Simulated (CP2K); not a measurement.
# Si2NH5F (SMILES N[Si](F)[SiH3]): UPBE/DZVP-MOLOPT-SR-GTH (core potential)

Aim: the vertical doublet–quartet gap of Si2NH5F at UPBE/DZVP-MOLOPT-SR-GTH (core potential), from 2 runs. 

The results are computed with CP2K 2026.2.

## 1. The structure to begin with

The species is Si2NH5F (9 atoms), meant as a doublet with charge 0. As SMILES, `N[Si](F)[SiH3]`. The shape is that of a PBE0-D4/def2-TZVP optimisation. This is one conformer, not always the lowest.

Bond lengths: N1–Si2 1.703 Å, Si2–F3 1.616 Å, Si2–Si4 2.346 Å, N1–H5 1.007 Å, N1–H6 1.008 Å, Si4–H7 1.485 Å, Si4–H8 1.492 Å, Si4–H9 1.486 Å. Some angles: N1–Si2–F3 112.7°, N1–Si2–Si4 109.4°, F3–Si2–Si4 108.8°, Si2–N1–H5 122.8°, Si2–N1–H6 123.0°, Si2–Si4–H7 109.3°, Si2–Si4–H8 112.4°, Si2–Si4–H9 108.4°, H5–N1–H6 112.1°, H7–Si4–H8 108.9°.

## 2. The energy at UPBE/DZVP-MOLOPT-SR-GTH (core potential)

The input, job.inp:

```
&global
  project_name job
  run_type ENERGY
  print_level MEDIUM
&end global
&force_eval
  method Quickstep
  &dft
    basis_set_file_name BASIS_MOLOPT
    potential_file_name GTH_POTENTIALS
    charge 0
    multiplicity 2
    unrestricted_kohn_sham T
    &qs
      method GPW
      eps_default 1.0E-10
    &end qs
    &mgrid
      cutoff 400
      rel_cutoff 50
      ngrids 4
    &end mgrid
    &poisson
      periodic NONE
      poisson_solver MULTIPOLE
    &end poisson
    &scf
      scf_guess ATOMIC
      eps_scf 1.0E-05
      max_scf 40
      &ot ON
        minimizer DIIS
        preconditioner FULL_ALL
      &end ot
      &outer_scf
        eps_scf 1.0E-05
        max_scf 2
      &end outer_scf
    &end scf
    &xc
      &xc_functional PBE
      &end xc_functional
    &end xc
    &print
      &moments
        periodic F
        reference COM
        max_moment 1
      &end moments
      &mo_cubes
        nlumo 2
        nhomo -1
        write_cube F
      &end mo_cubes
      &hirshfeld OFF
      &end hirshfeld
    &end print
  &end dft
  &subsys
    &cell
      abc [angstrom] 10.8 11.3 11.3
      periodic NONE
    &end cell
    &coord
      UNIT bohr
      N     -1.8462624     2.5944050    -1.2918168
      Si    -1.6022988    -0.6092477    -1.0924507
      F     -0.9363593    -1.9099462    -3.7741610
      Si     1.5569454    -1.6686282     1.8313336
      H     -3.2924698     3.4651908    -2.1682718
      H     -0.3745437     3.7666021    -0.9992872
      H      2.1391700    -4.4064634     1.6185504
      H      3.9277958    -0.1955867     1.4303337
      H      0.5952637    -1.1240091     4.4136443
    &end coord
    &topology
      &center_coordinates
      &end center_coordinates
    &end topology
    &kind N
      basis_set DZVP-MOLOPT-SR-GTH-q5
      potential GTH-PBE-q5
    &end kind
    &kind Si
      basis_set DZVP-MOLOPT-SR-GTH-q4
      potential GTH-PBE-q4
    &end kind
    &kind F
      basis_set DZVP-MOLOPT-SR-GTH-q7
      potential GTH-PBE-q7
    &end kind
    &kind H
      basis_set DZVP-MOLOPT-SR-GTH-q1
      potential GTH-PBE-q1
    &end kind
  &end subsys
&end force_eval
```

Run with:

```sh
$ OMP_NUM_THREADS=1 cp2k.psmp -i job.inp > job.out 2>&1
```

The program printed, cut to the lines that bear on the results:

```text
CP2K| version string:                                       CP2K version 2026.2
[...]
 GLOBAL| Method name                                                        CP2K
[...]
 GLOBAL| Run type                                                         ENERGY
[...]
 DFT| Spin unrestricted (spin-polarized) Kohn-Sham calculation               UKS
 DFT| Multiplicity                                                             2
[...]
 DFT| Charge                                                                   0
[...]
 FUNCTIONAL| PBE:
 QS| Method:                                                                 GPW
[...]
 QS| Density cutoff [a.u.]:                                                200.0
[...]
 QS| Relative density cutoff [a.u.]:                                        25.0
[...]
                             - Atoms:                                          9
[...]
                             - Spherical basis functions:                     77
[...]
 Number of electrons:                                                         13
[...]
     1 OT DIIS     0.15E+00    5.4     0.10587405       -42.0145875353 -4.20E+01
[...]
    36 OT DIIS     0.15E+00    5.5     0.00000820       -45.0114705349 -2.35E-08
  *** SCF run converged in    36 steps ***
[...]
  Overlap energy of the core charge distribution:               0.00000025608119
  Self energy of the core charge distribution:               -116.73140621273724
  Core Hamiltonian energy:                                     32.50248783481965
  Hartree energy:                                              50.62347679633601
  Exchange-correlation energy:                                -11.40602920939761
  Total energy:                                               -45.01147053489801
[...]
                     Mulliken Population Analysis
 #  Atom  Element  Kind  Atomic population (alpha,beta) Net charge  Spin moment
       1     N        1         2.621126     2.619379    -0.240505     0.001747
       2     Si       2         2.237570     1.385585     0.376845     0.851984
       3     F        3         3.672327     3.641297    -0.313624     0.031030
       4     Si       2         2.156150     2.078313    -0.234463     0.077836
       5     H        4         0.445186     0.443996     0.110818     0.001190
       6     H        4         0.451376     0.434451     0.114173     0.016924
       7     H        4         0.466985     0.469824     0.063191    -0.002838
       8     H        4         0.481886     0.456884     0.061230     0.025002
       9     H        4         0.467395     0.470271     0.062334    -0.002876
 # Total charge and spin       13.000000    12.000000     0.000000     1.000000
[...]
  Dipole moment [Debye]
    X= -0.1824277E+00 Y=  0.1852729E+01 Z=  0.5724476E+00  Total=      1.9477118
[...]
 HOMO - LUMO gap [eV] :    3.919913
 ENERGY| Total FORCE_EVAL ( QS ) energy [hartree]            -45.011470534898010
[...]
```

Run time: 3.7 min. Hardware: 1 thread of Intel Xeon at 2.70GHz, shared host; peak memory 1.3 GiB.

## 3. The quartet at the same level

The input, calc.inp:

```
&FORCE_EVAL
    METHOD QS
    &DFT
        BASIS_SET_FILE_NAME BASIS_MOLOPT
        POTENTIAL_FILE_NAME GTH_POTENTIALS
        MULTIPLICITY 4
        UKS T
        &QS
            METHOD GPW
            EPS_DEFAULT 1.0E-10
        &END QS
        &MGRID
            CUTOFF 400
            REL_CUTOFF 50
            NGRIDS 4
        &END MGRID
        &POISSON
            PERIODIC NONE
            POISSON_SOLVER MULTIPOLE
        &END POISSON
        &SCF
            SCF_GUESS ATOMIC
            EPS_SCF 1.0E-05
            MAX_SCF 40
            &OT
                MINIMIZER DIIS
                PRECONDITIONER FULL_ALL
            &END OT
            &OUTER_SCF
                EPS_SCF 1.0E-05
                MAX_SCF 2
            &END OUTER_SCF
        &END SCF
        &XC
            &XC_FUNCTIONAL PBE
            &END XC_FUNCTIONAL
        &END XC
        &PRINT
            &MOMENTS
                PERIODIC F
                REFERENCE COM
                MAX_MOMENT 1
            &END MOMENTS
            &MO_CUBES
                NLUMO 2
                NHOMO -1
                WRITE_CUBE F
            &END MO_CUBES
            &HIRSHFELD OFF
            &END HIRSHFELD
        &END PRINT
    &END DFT
    &SUBSYS
        &CELL
            ABC 10.8 11.3 11.3
            PERIODIC NONE
        &END CELL
        &COORD
            N     -0.977000     1.372900    -0.683600
            Si    -0.847900    -0.322400    -0.578100
            F     -0.495500    -1.010700    -1.997200
            Si     0.823900    -0.883000     0.969100
            H     -1.742300     1.833700    -1.147400
            H     -0.198200     1.993200    -0.528800
            H      1.132000    -2.331800     0.856500
            H      2.078500    -0.103500     0.756900
            H      0.315000    -0.594800     2.335600
        &END COORD
        &TOPOLOGY
            &CENTER_COORDINATES
            &END CENTER_COORDINATES
        &END TOPOLOGY
        &KIND N
            BASIS_SET DZVP-MOLOPT-SR-GTH-q5
            POTENTIAL GTH-PBE-q5
        &END KIND
        &KIND Si
            BASIS_SET DZVP-MOLOPT-SR-GTH-q4
            POTENTIAL GTH-PBE-q4
        &END KIND
        &KIND F
            BASIS_SET DZVP-MOLOPT-SR-GTH-q7
            POTENTIAL GTH-PBE-q7
        &END KIND
        &KIND H
            BASIS_SET DZVP-MOLOPT-SR-GTH-q1
            POTENTIAL GTH-PBE-q1
        &END KIND
    &END SUBSYS
&END FORCE_EVAL

&GLOBAL
    PROJECT calc
    RUN_TYPE ENERGY
    PRINT_LEVEL MEDIUM
&END GLOBAL
```

Run with:

```sh
$ OMP_NUM_THREADS=1 cp2k.psmp -i calc.inp > calc.out 2>&1
```

The program printed, cut to the lines that bear on the results:

```text
CP2K| version string:                                       CP2K version 2026.2
[...]
 GLOBAL| Method name                                                        CP2K
[...]
 GLOBAL| Run type                                                         ENERGY
[...]
 DFT| Spin unrestricted (spin-polarized) Kohn-Sham calculation               UKS
 DFT| Multiplicity                                                             4
[...]
 DFT| Charge                                                                   0
[...]
 FUNCTIONAL| PBE:
 QS| Method:                                                                 GPW
[...]
 QS| Density cutoff [a.u.]:                                                200.0
[...]
 QS| Relative density cutoff [a.u.]:                                        25.0
[...]
                             - Atoms:                                          9
[...]
                             - Spherical basis functions:                     77
[...]
 Number of electrons:                                                         14
[...]
     1 OT DIIS     0.15E+00    4.9     0.11727274       -41.7619416275 -4.18E+01
[...]
    29 OT DIIS     0.15E+00    5.7     0.00000917       -44.7824181162 -2.42E-07
  *** SCF run converged in    29 steps ***
[...]
  Overlap energy of the core charge distribution:               0.00000025608114
  Self energy of the core charge distribution:               -116.73140621273724
  Core Hamiltonian energy:                                     32.60983919982635
  Hartree energy:                                              50.71870236072771
  Exchange-correlation energy:                                -11.37955372007142
  Total energy:                                               -44.78241811617346
[...]
  Dipole moment [Debye]
    X= -0.4080968E+00 Y=  0.3232930E+01 Z= -0.1155076E+00  Total=      3.2606318
[...]
 HOMO - LUMO gap [eV] :    0.452540
 ENERGY| Total FORCE_EVAL ( QS ) energy [hartree]            -44.782418116173460
[...]
```

Wall time 7.2 min (1 thread of Intel Xeon at 2.70GHz, shared host); peak memory 1.3 GiB.

## 4. What came out

Level: UPBE/DZVP-MOLOPT-SR-GTH (core potential).

```
                                        quantity         value
                           doublet: total energy  -45.01147 Eh
                          doublet: dipole moment        1.95 D
     doublet: HOMO energy (highest over α and β)      -4.69 eV
      doublet: LUMO energy (lowest over α and β)      -2.77 eV
                                   doublet: ⟨S²⟩         0.753
                           quartet: total energy  -44.78242 Eh
                          quartet: dipole moment        3.26 D
     quartet: HOMO energy (highest over α and β)      -1.08 eV
                                   quartet: ⟨S²⟩         3.754
vertical energy of the quartet above the doublet      6.233 eV
```

**Reading.** At this shape the quartet lies 6.23 eV (601 kJ/mol) above the doublet.
